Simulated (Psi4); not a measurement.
# [CuH2]− (SMILES [H][Cu-][H]): CAM-B3LYP-D3(BJ)/pcseg-3 (density fitting)

Aim: the vertical electron affinity of [CuH2]− at CAM-B3LYP-D3(BJ)/pcseg-3 (density fitting), from 2 runs. 

Program for the calculation: Psi4 1.11.

4 further runs of the same task are left out: 4 set aside as unsound or not needed.

## 1. The structure to begin with

The species is [CuH2]− (3 atoms), meant as a singlet with charge -1. SMILES: `[H][Cu-][H]`. Geometry: a GFN2-xTB relaxation, a rough one for these elements and not checked as a minimum.

Bond lengths: Cu1–H2 1.553 Å, Cu1–H3 1.553 Å. Angles: H2–Cu1–H3 180.0°.

## 2. Energy and gradient at CAM-B3LYP-D3(BJ)/pcseg-3 (density fitting)

cuh2.xyz reads:

```xyz
3
CuH2
Cu     0.000160     0.000090     0.000010
H     -0.017570    -0.021680     1.552660
H      0.017410     0.021590    -1.552670
```

calc.py reads:

```python
import psi4

psi4.set_memory('1600 MB')
psi4.set_num_threads(1)
psi4.core.set_output_file('cuh2.out', False)

with open('cuh2.xyz') as f:
    atoms = ''.join(f.readlines()[2:])
geom = psi4.geometry('-1 1\n' + atoms + 'symmetry c1')

psi4.set_options({
    'scf_type': 'mem_df',
})

e, wfn = psi4.gradient("cam-b3lyp-d3bj2b/pcseg-3", return_wfn=True)
print('gradient / Eh bohr^-1')
print(e.np.round(6))
print(f'energy = {wfn.energy():.10f} Eh')
```

Run with:

```bash
python calc.py
```

cuh2.out:

```text
[...]
  Running in c1 symmetry.
[...]
  Nuclear repulsion =   19.934691780152878
[...]
  Multiplicity = 1
[...]
  Nalpha       = 16
  Nbeta        = 16
[...]
    Number of basis functions: 158
[...]
   @DF-RKS iter   1: -1638.38526886933255    7.29539e-01   2.81518e-02 DIIS/ADIIS
[...]
   @DF-RKS iter  13: -1641.89005699559016    4.54747e-13   3.64295e-09 DIIS
[...]
    Orbital Energies [Eh]
    ---------------------
    Doubly Occupied:
       1A   -322.769581     2A    -38.597231     3A    -33.801129
       4A    -33.797722     5A    -33.797722     6A     -4.126704
       7A     -2.624589     8A     -2.619021     9A     -2.619021
      10A     -0.190643    11A     -0.113668    12A     -0.113668
      13A     -0.109518    14A     -0.109518    15A     -0.086243
      16A     -0.072675
[...]
  @DF-RKS Final Energy: -1641.89005699559016
   => Energetics <=
    Nuclear Repulsion Energy =             19.9346917801528782
    One-Electron Energy =               -2335.9848058996885811
    Two-Electron Energy =                 727.1348884765201319
    DFT Exchange-Correlation Energy =     -52.9742740005001522
    Empirical Dispersion Energy =          -0.0005573520743933
    VV10 Nonlocal Energy =                  0.0000000000000000
    Total Energy =                      -1641.8900569955901574
[...]
 Multipole Moments:
 ------------------------------------------------------------------------------------
     Multipole            Electronic (a.u.)      Nuclear  (a.u.)        Total (a.u.)
 ------------------------------------------------------------------------------------
 L = 1.  Multiply by 2.5417464519 to convert [e a0] to [Debye]
 Dipole X            :         -0.0009532            0.0005401           -0.0004132
 Dipole Y            :          0.0000614           -0.0000294            0.0000320
 Dipole Z            :         -0.0000000           -0.0000000           -0.0000000
 Magnitude           :                                                    0.0004144
[...]
  -Total Gradient:
     Atom            X                  Y                   Z
    ------   -----------------  -----------------  -----------------
       1       -0.000014603698     0.000003897843    -0.000000000000
       2       -0.000042627974    -0.003000760902     0.000000000000
       3        0.000057240443     0.002996862823     0.000000000000
[...]
```

On the terminal:

```text
gradient / Eh bohr^-1
[[-1.500e-05  4.000e-06 -0.000e+00]
 [-4.300e-05 -3.001e-03  0.000e+00]
 [ 5.700e-05  2.997e-03  0.000e+00]]
energy = -1641.8900569956 Eh
```

Run time: 20 s. Hardware: 1 thread of AMD EPYC 7R43 (Zen 3), shared host; peak memory 0.7 GiB.

## 3. Doublet [CuH2]2− at the same level

job.json reads:

```json
{
  "schema_name": "qcschema_input",
  "schema_version": 1,
  "molecule": {
    "schema_name": "qcschema_molecule",
    "schema_version": 2,
    "symbols": ["Cu", "H", "H"],
    "geometry": [0.00030236, 0.00017008, 1.89e-05, -0.03320249, -0.04096926, 2.93410216, 0.03290013, 0.04079919, -2.93412106],
    "molecular_charge": -2,
    "molecular_multiplicity": 2,
    "fix_symmetry": "c1"
  },
  "driver": "gradient",
  "model": {
    "method": "cam-b3lyp-d3bj2b",
    "basis": "pcseg-3"
  },
  "keywords": {
    "reference": "uks",
    "scf_type": "mem_df"
  }
}
```

Run with:

```bash
psi4 --qcschema job.json -n 1 --memory 1600MB
```

stdout:

```text
[...]
  Running in c1 symmetry.
[...]
  Nuclear repulsion =   19.934691811248992
[...]
  Multiplicity = 2
[...]
  Nalpha       = 17
  Nbeta        = 16
[...]
    Number of basis functions: 158
[...]
   @DF-UKS iter   1: -1637.53490018810908    1.57991e+00   2.90110e-02 DIIS/ADIIS
[...]
   @DF-UKS iter  18: -1641.64215959688727   -6.34373e-11   9.72869e-09 DIIS
[...]
   @S^2 Observed:                7.511352847E-01
[...]
    Orbital Energies [Eh]
    ---------------------
    Alpha Occupied:
       1A   -322.610307     2A    -38.437585     3A    -33.641490
       4A    -33.638027     5A    -33.638027     6A     -3.969251
       7A     -2.468395     8A     -2.461525     9A     -2.461525
      10A     -0.040388    11A      0.044371    12A      0.044371
      13A      0.047803    14A      0.047803    15A      0.061062
      16A      0.077823    17A      0.264985
    Alpha Virtual:
      18A      0.373229    19A      0.390669    20A      0.484875
      21A      0.484875    22A      0.545685    23A      0.655338
      24A      0.655338    25A      0.674921    26A      0.674921
[...]
  @DF-UKS Final Energy: -1641.64215959688727
   => Energetics <=
    Nuclear Repulsion Energy =             19.9346918112489924
    One-Electron Energy =               -2340.7875020118854081
    Two-Electron Energy =                 732.2360316436039511
    DFT Exchange-Correlation Energy =     -53.0248236877804544
    Empirical Dispersion Energy =          -0.0005573520742889
    VV10 Nonlocal Energy =                  0.0000000000000000
    Total Energy =                      -1641.6421595968872680
[...]
 Multipole Moments:
 ------------------------------------------------------------------------------------
     Multipole            Electronic (a.u.)      Nuclear  (a.u.)        Total (a.u.)
 ------------------------------------------------------------------------------------
 L = 1.  Multiply by 2.5417464519 to convert [e a0] to [Debye]
 Dipole X            :          0.0007258            0.0005401            0.0012659
 Dipole Y            :          0.0000501           -0.0000294            0.0000207
 Dipole Z            :         -0.0000000           -0.0000000           -0.0000000
 Magnitude           :                                                    0.0012660
[...]
  -Total Gradient:
     Atom            X                  Y                   Z
    ------   -----------------  -----------------  -----------------
       1        0.000028472615     0.000002475001    -0.000000001953
       2       -0.000068506228    -0.003260598178     0.000000000977
       3        0.000040039199     0.003258122963     0.000000000977
[...]
```

The result, in JSON:

```text
{
 "driver": "gradient",
 "model": {
  "method": "cam-b3lyp-d3bj2b",
  "basis": "pcseg-3"
 },
 "success": true,
 "return_result": [2.8472615136197118e-05, 2.475000608370587e-06, -1.9529036853385405e-09, -6.850622831209655e-05, -0.0032605981784934878, 9.767259380569438e-10, 4.0039198725236456e-05, 0.0032581229633766276, 9.76560030402448e-10],
 "properties": {
  "calcinfo_nbasis": 158,
  "calcinfo_nmo": 158,
  "calcinfo_nalpha": 17,
  "calcinfo_nbeta": 16,
  "calcinfo_natom": 3,
  "nuclear_repulsion_energy": 19.934691811248992,
  "return_energy": -1641.6421595968873,
  "return_gradient": [2.8472615136197118e-05, 2.475000608370587e-06, -1.9529036853385405e-09, -6.850622831209655e-05, -0.0032605981784934878, 9.767259380569438e-10, 4.0039198725236456e-05, 0.0032581229633766276, 9.76560030402448e-10],
  "scf_one_electron_energy": -2340.7875020118854,
  "scf_two_electron_energy": 732.236031643604,
  "scf_xc_energy": -53.024823687780454,
  "scf_dispersion_correction_energy": -0.000557352074288942,
  "scf_dipole_moment": [0.001265871716757785, 2.0692870418170806e-05, -4.433787568153016e-09],
  "scf_total_energy": -1641.6421595968873,
  "scf_total_gradient": [2.8472615136197118e-05, 2.475000608370587e-06, -1.9529036853385405e-09, -6.850622831209655e-05, -0.0032605981784934878, 9.767259380569438e-10, 4.0039198725236456e-05, 0.0032581229633766276, 9.76560030402448e-10],
  "scf_iterations": 18
 }
}
```

It took 30 s on 1 thread of AMD EPYC 7R43 (Zen 3), shared host; peak memory 0.7 GiB.

## 4. Results

Level: CAM-B3LYP-D3(BJ)/pcseg-3 (density fitting).

```
                                                              quantity           value
                                         singlet [CuH2]−: total energy  -1641.89006 Eh
                                          singlet [CuH2]−: HOMO energy        -1.98 eV
                                          singlet [CuH2]−: LUMO energy         6.33 eV
singlet [CuH2]−: HOMO–LUMO gap (to an unbound level, set by the basis)         8.31 eV
                                    singlet [CuH2]−: dispersion energy    -1.46 kJ/mol
                             singlet [CuH2]−: largest force on an atom      0.154 eV/Å
                                        doublet [CuH2]2−: total energy  -1641.64216 Eh
                  doublet [CuH2]2−: HOMO energy (highest over α and β)         7.21 eV
                   doublet [CuH2]2−: LUMO energy (lowest over α and β)         9.59 eV
                                   doublet [CuH2]2−: dispersion energy    -1.46 kJ/mol
                                                doublet [CuH2]2−: ⟨S²⟩           0.751
                            doublet [CuH2]2−: largest force on an atom      0.168 eV/Å
                   vertical electron affinity (to the doublet dianion)       -6.746 eV
```

In words: The dianion lies 6.75 eV (651 kJ/mol) above the anion: the electron isn't bound at this level, and such a value depends on the basis. Without diffuse functions anions come out too high. The HOMO (doublet [CuH2]2−) lies at positive energy, 7.21 eV; only total energies tell whether the electron is bound.
